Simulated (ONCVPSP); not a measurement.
# Cobalt: generating and testing an ONCV potential

Do these settings give a usable potential? It is generated, then checked for transferability, scattering, ghosts and hardness.

Program: ONCVPSP 4.0.1. Reference atom: PBEsol, scalar-relativistic, spherical and spin-unpolarised. All values are calculated.

### Step 1. The design

Typed settings, in words:

```json
{
  "element": "cobalt (Co, Z = 27)",
  "type": "optimised norm-conserving Vanderbilt (ONCV)",
  "frozen core": "[Ne]",
  "valence charge": "17",
  "reference configuration": "3s2 3p6 3d7 4s2",
  "partial waves": "3s+4s: rc 1.10 bohr, ncon 3, nbas 7, qcut 8.7 1/bohr, 2 projectors; 3p: rc 0.80 bohr, ncon 4, nbas 8, qcut 8.9 1/bohr, 2 projectors, debl 1.5 Ha; 3d: rc 1.75 bohr, ncon 4, nbas 9, qcut 10.2 1/bohr, 2 projectors, debl 1.1 Ha",
  "local potential": "polynomial inside 0.60 bohr (lpopt 5, dvloc0 3 Ha)",
  "core correction": "Teter function, fcfact 5, rcfact 1"
}
```

An earlier all-electron run gives the scale for the radii.

All-electron outer shells of the reference configuration (PBEsol, scalar-relativistic, ld1.x):

```json
{"shell": "2p", "level (eV)": "-769.45", "outermost node (bohr)": "–", "outermost maximum (bohr)": "0.17"}
{"shell": "3s", "level (eV)": "-102.14", "outermost node (bohr)": "0.31", "outermost maximum (bohr)": "0.66"}
{"shell": "3p", "level (eV)": "-65.51", "outermost node (bohr)": "0.28", "outermost maximum (bohr)": "0.68"}
{"shell": "3d", "level (eV)": "-8.23", "outermost node (bohr)": "–", "outermost maximum (bohr)": "0.66"}
{"shell": "4s", "level (eV)": "-5.49", "outermost node (bohr)": "0.96", "outermost maximum (bohr)": "2.32"}
{"shell": "4p", "level (eV)": "-1.25", "outermost node (bohr)": "1.05", "outermost maximum (bohr)": "3.21"}
```

### Step 2. Generation

Co.dat reads:

```
# ATOM AND REFERENCE CONFIGURATION
# atsym  z   nc   nv     iexc    psfile
  Co 27.00    3    4  -116133      upf
#
#   n    l    f
    1    0    2.00
    2    0    2.00
    2    1    6.00
    3    0    2.00
    3    1    6.00
    3    2    7.00
    4    0    2.00
#
# PSEUDOPOTENTIAL AND OPTIMIZATION
# lmax
    2
#
#   l,   rc,      ep,       ncon, nbas, qcut
    0    1.10    0.00    3    7    8.70
    1    0.80    0.00    4    8    8.90
    2    1.75    0.00    4    9   10.20
#
# LOCAL POTENTIAL
# lloc, lpopt,  rc(5),   dvloc0
    4    5    0.60    3.00
#
# VANDERBILT-KLEINMAN-BYLANDER PROJECTORs
# l, nproj, debl
    0    2    2.70
    1    2    1.50
    2    2    1.10
#
# MODEL CORE CHARGE
# icmod, fcfact, rcfact
    3    5.00    1.00
#
# LOG DERIVATIVE ANALYSIS
# epsh1, epsh2, depsh
   -5.00    5.00    0.04
#
# OUTPUT GRID
# rlmax, drl
    6.00    0.01
#
# TEST CONFIGURATIONS
# ncnf
    4
# nvcnf
#   n    l    f
    4
    3    0    2.00
    3    1    6.00
    3    2    7.00
    4    0    1.00
#
    4
    3    0    2.00
    3    1    6.00
    3    2    7.00
    4    0    0.00
#
    4
    3    0    2.00
    3    1    6.00
    3    2    6.00
    4    0    0.00
#
    5
    3    0    2.00
    3    1    6.00
    3    2    7.00
    4    0    0.00
    4    1    2.00
#
```

Run with:

```bash
$ oncvpsp.x < Co.dat > Co.out
```

What the program wrote to Co.out (without the consistency checks and plot data):

```text
ONCVPSP  (Optimized Norm-Conservinng Vanderbilt PSeudopotential)
scalar-relativistic version 4.0.1

#   n    l    f        energy (Ha)
    1    0    2.00    -2.7876397E+02
    2    0    2.00    -3.3003638E+01
    2    1    6.00    -2.8276911E+01
    3    0    2.00    -3.7534896E+00
    3    1    6.00    -2.4074667E+00
    3    2    7.00    -3.0244096E-01
    4    0    2.00    -2.0173199E-01

Reference configufation results
  iterations    31
  all-electron total energy (Ha)   -1.39190198D+03

Begin loop to  construct optimized pseudo wave functions
and semi-local pseudopoentials for all angular momenta

Calculating optimized projector #   1

 for l=   0

    Fraction of norm inside rc  0.871503
    Optimizing pswf for qcut=   8.69 a_B^-1,  ecut=  37.79 Ha
    Residual kinetic energy error=  1.37D-04 Ha

    Energy error per electron        Cutoff
         Ha          eV             Ha
         0.01000     0.27211       22.81
         0.00100     0.02721       31.28
         0.00010     0.00272       45.94
         0.00001     0.00027      161.97

Calculating optimized projector #   2

 for l=   0

    Fraction of norm inside rc  0.029146
    Optimizing pswf for qcut=   8.69 a_B^-1,  ecut=  37.79 Ha
    Residual kinetic energy error=  4.10D-05 Ha

    Energy error per electron        Cutoff
         Ha          eV             Ha
         0.01000     0.27211        8.29
         0.00100     0.02721       26.50
         0.00010     0.00272       34.80
         0.00001     0.00027       59.04

WARNING wellstate: negative energy specified for n= 4 l=  1
WARNING scattering state with energy  0.25000000
WARNING will be used for the first projector

   Wellstate for l =  1  n =  4
     eigenvalue =   0.2500
     asymptotic potential =   0.7500
     half-point radius =  3.3131

Calculating optimized projector #   1

 for l=   1

    Fraction of norm inside rc  0.538629
    Optimizing pswf for qcut=   8.91 a_B^-1,  ecut=  39.73 Ha
    Residual kinetic energy error=  1.54D-03 Ha

    Energy error per electron        Cutoff
         Ha          eV             Ha
         0.01000     0.27211       27.46
         0.00100     0.02721       77.54
         0.00010     0.00272      290.35
         0.00001     0.00027      337.86

Calculating optimized projector #   2

 for l=   1

    Fraction of norm inside rc  0.040483
    Optimizing pswf for qcut=   8.91 a_B^-1,  ecut=  39.73 Ha
    Residual kinetic energy error=  1.56D-04 Ha

    Energy error per electron        Cutoff
         Ha          eV             Ha
         0.01000     0.27211       21.09
         0.00100     0.02721       29.11
         0.00010     0.00272       56.88
         0.00001     0.00027      345.68

   Wellstate for l =  2  n =  4
     eigenvalue =   0.7976
     asymptotic potential =   1.2976
     half-point radius =  3.2267

Calculating optimized projector #   1

 for l=   2

    Fraction of norm inside rc  0.874761
    Optimizing pswf for qcut=  10.19 a_B^-1,  ecut=  51.92 Ha
    Residual kinetic energy error=  2.33D-07 Ha

    Energy error per electron        Cutoff
         Ha          eV             Ha
         0.01000     0.27211       31.19
         0.00100     0.02721       37.11
         0.00010     0.00272       41.87
         0.00001     0.00027       45.81

Calculating optimized projector #   2

 for l=   2

    Fraction of norm inside rc  0.145637
    Optimizing pswf for qcut=  10.19 a_B^-1,  ecut=  51.92 Ha
    Residual kinetic energy error=  3.58D-07 Ha

    Energy error per electron        Cutoff
         Ha          eV             Ha
         0.01000     0.27211       30.27
         0.00100     0.02721       37.20
         0.00010     0.00272       42.57
         0.00001     0.00027       46.74

Construct Vanderbilt / Kleinmman-Bylander projectors

B matrix Hermiticity error, ll=   0
   1   2    3.6863E-04

  Orthonormal projector coefficients  2.3021E+01  3.0679E+00

B matrix Hermiticity error, ll=   1
   1   2    3.2374E-04

  Orthonormal projector coefficients  1.6551E+01  5.1577E+00

B matrix Hermiticity error, ll=   2
   1   2    1.1863E-04

  Orthonormal projector coefficients -6.0336E+00 -3.3771E+00

Model core correction analysis
  based on d2Exc/dn_idn_j

d2excae - all-electron derivatives

   -4.242668D-02   -3.948250D-02   -2.878122D-02   -1.931440D-03
   -3.948271D-02   -3.791519D-02   -2.842572D-02   -2.343743D-03
   -2.878163D-02   -2.842596D-02   -2.612474D-02   -7.052693D-03
   -1.931393D-03   -2.343608D-03   -7.050975D-03   -3.229030D-02

d2excps - pseudofunction derivatives with no core correction

   -5.048391D-02   -4.287937D-02   -2.790858D-02   -2.650813D-03
   -4.288028D-02   -4.095571D-02   -2.905297D-02   -2.637712D-03
   -2.790873D-02   -2.905315D-02   -2.751539D-02   -6.823872D-03
   -2.651226D-03   -2.637604D-03   -6.822150D-03   -3.232385D-02

rms 2nd derivative error    2.534811E-03

rmatch, rhocmatch    0.4063   41.1982

Teter function model core charge with specified parameters

d2excps - pseudofunction derivatives with core correction

   -4.435301D-02   -4.143521D-02   -2.782855D-02   -2.226985D-03
   -4.143534D-02   -4.030985D-02   -2.897422D-02   -2.540692D-03
   -2.782878D-02   -2.897441D-02   -2.748745D-02   -6.819515D-03
   -2.226961D-03   -2.540579D-03   -6.817794D-03   -3.229447D-02

rms 2nd derivative error    1.164746E-03

Pseudoatom total energy -141.023173

Diagnostic tests using Vanderbilt-Kleinman-Bylander pseudopotentials
  1 or more projectors used as specified by nproj input data

   l    rcore       rmatch      e in        delta e   norm test  slope test

   0   1.1033030   1.1368017  -3.7534896   0.0000827   1.0002126   1.0002390
   0   1.1033030   1.1368017  -0.2017320   0.0000076   1.0000698   1.0000670

   1   0.8035295   0.8279264  -2.4074667  -0.0000653   1.0001892   1.0002730
   1   0.8035295   0.8279264   0.2500000   0.0000278   1.0004599   1.0004599

   2   1.7592895   1.8127053  -0.3024410  -0.0000015   1.0001059   1.0001136
   2   1.7592895   1.8127053   0.7975590   0.0000098   1.0001748   1.0001748

 Testing for bound ghosts
   n   l    E NL Schr. Eq   E Basis Diag.   E Cutoff

   1   0       -3.753407       -3.753451    155.44
   2   0       -0.201724        0.110838    155.44

   2   1       -2.407532       -2.398803    467.36

   3   2       -0.302442       -0.301885    143.38

 Testing for highly-localized positive-energy ghosts
       l    <radius>/rc     E Basis Diag.   E Cutoff

       0        0.851537       12.429361    155.44  WARNING - GHOST(+)

Test configuration 0

   n   l     f        eae           eps        diff
   1   0  2.0000 -278.76397181
   2   0  2.0000  -33.00363803
   2   1  6.0000  -28.27691133
   3   0  2.0000   -3.75348965   -3.75340692    8.27D-05
   3   1  6.0000   -2.40746673   -2.40753205   -6.53D-05
   3   2  7.0000   -0.30244096   -0.30244242   -1.46D-06
   4   0  2.0000   -0.20173199   -0.20172442    7.57D-06

    Total energies and differences
      AE_ref= -1.39190198D+03  AE_tst= -1.39190198D+03  dif=  0.00D+00
      PS_ref= -1.41023173D+02  PS_tst= -1.41023173D+02  dif=  3.01D-12
      PSP excitation error= -3.01D-12

Test configuration 1

   n   l     f        eae           eps        diff
   1   0  2.0000 -279.09026526
   2   0  2.0000  -33.32272460
   2   1  6.0000  -28.59660549
   3   0  2.0000   -4.07783580   -4.07864428   -8.08D-04
   3   1  6.0000   -2.73232393   -2.73282201   -4.98D-04
   3   2  7.0000   -0.62431928   -0.62519020   -8.71D-04
   4   0  1.0000   -0.46887389   -0.46866931    2.05D-04

    Total energies and differences
      AE_ref= -1.39190198D+03  AE_tst= -1.39156955D+03  dif=  3.32D-01
      PS_ref= -1.41023173D+02  PS_tst= -1.40690802D+02  dif=  3.32D-01
      PSP excitation error=  5.96D-05

Test configuration 2

   n   l     f        eae           eps        diff
   1   0  2.0000 -279.46978424
   2   0  2.0000  -33.69111342
   2   1  6.0000  -28.96592460
   3   0  2.0000   -4.45274465   -4.45528576   -2.54D-03
   3   1  6.0000   -3.10755214   -3.10903181   -1.48D-03
   3   2  7.0000   -0.99352301   -0.99585160   -2.33D-03

    Total energies and differences
      AE_ref= -1.39190198D+03  AE_tst= -1.39095592D+03  dif=  9.46D-01
      PS_ref= -1.41023173D+02  PS_tst= -1.40077477D+02  dif=  9.46D-01
      PSP excitation error=  3.64D-04

Test configuration 3

   n   l     f        eae           eps        diff
   1   0  2.0000 -280.20169538
   2   0  2.0000  -34.44499710
   2   1  6.0000  -29.71778738
   3   0  2.0000   -5.16071009   -5.15888001    1.83D-03
   3   1  6.0000   -3.80682645   -3.80472444    2.10D-03
   3   2  6.0000   -1.65852407   -1.65112739    7.40D-03

    Total energies and differences
      AE_ref= -1.39190198D+03  AE_tst= -1.38963893D+03  dif=  2.26D+00
      PS_ref= -1.41023173D+02  PS_tst= -1.38761810D+02  dif=  2.26D+00
      PSP excitation error=  1.69D-03

Test configuration 4

   n   l     f        eae           eps        diff
   1   0  2.0000 -278.89114150
   2   0  2.0000  -33.12344556
   2   1  6.0000  -28.39712118
   3   0  2.0000   -3.88061288   -3.88193128   -1.32D-03
   3   1  6.0000   -2.53487922   -2.53565483   -7.76D-04
   3   2  7.0000   -0.42526147   -0.42639980   -1.14D-03
   4   1  2.0000   -0.10275438   -0.10271266    4.17D-05

    Total energies and differences
      AE_ref= -1.39190198D+03  AE_tst= -1.39157064D+03  dif=  3.31D-01
      PS_ref= -1.41023173D+02  PS_tst= -1.40691908D+02  dif=  3.31D-01
      PSP excitation error=  7.74D-05
```

Run time: 4.3 s. Hardware: 1 thread of Intel Xeon Platinum 8488C, shared host.

The projector energies used in the p channel were -2.407, 0.250 Ha; the program set a typed value aside.

All-electron and pseudo partial waves u(r) = r·R(r), from the program's wave files:

```csv
r (bohr),3d AE,3d PS,3s AE,3s PS
0.088,0.0610,0.0061,-0.1725,0.2086
0.175,0.2540,0.0448,-0.6766,0.4124
0.262,0.4834,0.1376,-0.3482,0.6096
0.350,0.6820,0.2895,0.2540,0.7950
0.438,0.8236,0.4834,0.7726,0.9547
0.525,0.9078,0.6865,1.0976,1.0745
0.612,0.9461,0.8676,1.2463,1.1460
0.700,0.9501,1.0005,1.2635,1.1638
0.788,0.9304,1.0683,1.1964,1.1297
0.875,0.8964,1.0721,1.0852,1.0534
0.962,0.8538,1.0255,0.9554,0.9463
1.050,0.8063,0.9468,0.8218,0.8211
1.138,0.7572,0.8560,0.6955,0.6954
1.225,0.7088,0.7691,0.5827,0.5826
1.312,0.6617,0.6931,0.4836,0.4835
1.400,0.6161,0.6294,0.3975,0.3975
1.487,0.5734,0.5777,0.3256,0.3255
1.575,0.5328,0.5336,0.2647,0.2647
1.662,0.4953,0.4953,0.2149,0.2149
1.750,0.4599,0.4598,0.1734,0.1734
1.838,0.4271,0.4270,0.1396,0.1396
1.925,0.3969,0.3969,0.1124,0.1124
2.012,0.3690,0.3690,0.0904,0.0903
2.100,0.3428,0.3428,0.0723,0.0723
2.188,0.3185,0.3185,0.0578,0.0578
2.275,0.2963,0.2962,0.0462,0.0462
```

Densities times 4π (e/bohr³); a dash where the program caps the true core:

```csv
r (bohr),pseudo valence,true core,model core
0.088,14.35,–,177.4
0.262,28.21,–,52.11
0.438,42.54,24.77,2.85
0.612,42.84,1.404,9.786e-05
0.788,29.73,0.07372,0.0001382
0.962,15.89,0.00398,5.223e-05
1.138,7.341,0.0002128,1.387e-05
1.312,3.431,1.197e-05,0
1.487,1.774,7.112e-07,0
1.662,1.037,2.56e-08,0
1.838,0.665,0,0
2.012,0.4589,0,0
2.188,0.3311,0,0
```

### Step 3. Transferability, from the output's test configurations

Excitation and ionisation energies from 3s2 3p6 3d7 4s2, with the error of the potential.

```tsv
valence configuration	charge	ΔE all-electron (eV)	error AE − PS (meV)
3s2 3p6 3d7 4s1	+1	9.046	+1.6
3s2 3p6 3d7 4s0	+2	25.744	+9.9
3s2 3p6 3d6 4s0	+3	61.581	+46
3s2 3p6 3d7 4s0 4p2	0	9.016	+2.1
```

### Step 4. Scattering by logarithmic derivatives

Taken from the files of the generation run. The phase is arctan(r·R′/R) of the radial function R, unwrapped, with energies in Ha. A pole is an energy at which the radial function vanishes at the test radius. The pseudo phase is shifted by a multiple of π to meet the all-electron one at the reference energy. Levels narrower than the energy grid can be missing from the poles. The last column is the largest difference on the grid between −0.5 and +0.5 Ha.

```tsv
channel	radius (bohr)	reference (Ha)	poles AE	poles PS	window around the reference with phases within 0.05 rad (Ha)	largest difference near zero (rad)
s	1.12	-0.20	-2.15	-2.15	the whole range	0.000
p	0.81	-2.41	4.84	4.84	the whole range	0.000
d	1.78	-0.30	-0.02	-0.02, 4.88	the whole range	0.000
```

Phases (rad) along the scan:

| E (Ha) | d AE | d PS | p AE | p PS |
| --- | --- | --- | --- | --- |
| -4.96 | 1.357 | 1.357 | -0.214 | -0.214 |
| -4.48 | 1.344 | 1.344 | -0.414 | -0.414 |
| -4.00 | 1.328 | 1.327 | -0.597 | -0.597 |
| -3.52 | 1.308 | 1.307 | -0.754 | -0.754 |
| -3.04 | 1.282 | 1.282 | -0.885 | -0.885 |
| -2.56 | 1.247 | 1.247 | -0.994 | -0.994 |
| -2.08 | 1.196 | 1.196 | -1.083 | -1.083 |
| -1.60 | 1.111 | 1.111 | -1.156 | -1.156 |
| -1.12 | 0.921 | 0.921 | -1.218 | -1.218 |
| -0.64 | 0.076 | 0.075 | -1.270 | -1.270 |
| -0.16 | -1.425 | -1.425 | -1.314 | -1.314 |
| 0.32 | -1.783 | -1.783 | -1.353 | -1.353 |
| 0.80 | -2.037 | -2.037 | -1.387 | -1.387 |
| 1.28 | -2.464 | -2.464 | -1.416 | -1.416 |
| 1.76 | -3.336 | -3.341 | -1.443 | -1.443 |
| 2.24 | -4.043 | -4.050 | -1.468 | -1.468 |
| 2.72 | -4.339 | -4.345 | -1.490 | -1.490 |
| 3.20 | -4.483 | -4.490 | -1.510 | -1.510 |
| 3.68 | -4.569 | -4.577 | -1.529 | -1.529 |
| 4.16 | -4.630 | -4.639 | -1.547 | -1.547 |
| 4.64 | -4.677 | -4.689 | -1.564 | -1.564 |

### Step 5. Plane-wave cutoff and ghosts

Read off the output, the cutoffs (Ha) at which the residual kinetic energy of the hardest occupied pseudo-wave falls to 1 and 0.1 mHa per electron: 78 Ha and 290 Ha.

The program's own ghost test: no bound ghost flagged; GHOST(+) flagged for s at 338.2 eV.

Cutoff (Ha) at which the first wave of each channel reaches a given error (Ha per electron):

```
  error      s      p     d
1.0e-02   22.8   27.5  31.2
3.2e-03   27.6   31.6  34.3
1.0e-03   31.3   77.5  37.1
3.2e-04   34.8  207.2  39.7
1.0e-04   45.9  290.3  41.9
3.2e-05  113.3  315.6  43.9
1.0e-05  162.0  337.9  45.8
```

### Step 6. Summary of results

| quantity | value |
| --- | --- |
| cutoffs for 1 and 0.1 mHa per electron, occupied waves | 78 Ha and 290 Ha |
| bound ghosts | none found |
| GHOST(+) flags | s at 338 eV |
| largest test error (AE − PS) | +46 meV, for 3s2 3p6 3d6 4s0 |
| largest phase difference near zero energy, channels read | 0.000 rad |
| rms error of d²Exc/dn², without and with the model core | 2.53 and 1.16 mHa |
| projector energies reset by the program | p: -2.407, 0.250 Ha |

**Reading.** By total energies transferability is fair: the largest error is 46 meV on 61.6 eV, for 3s2 3p6 3d6 4s0. That test lies far up in energy; among those under 40 eV, nearer to bonding, the largest error is 9.9 meV. It counts as very hard, with 78 Ha needed at the looser tolerance. The tighter tolerance needs 290 Ha, and converged work needs a cutoff nearer that. At the looser tolerance the 3p wave is the slowest; 3d needs 37 Ha. The program's ghost test flags no bound state. Near zero energy the phases of the channels with partial waves agree within 0.001 rad. The program also flags highly localised states, GHOST(+) (s).
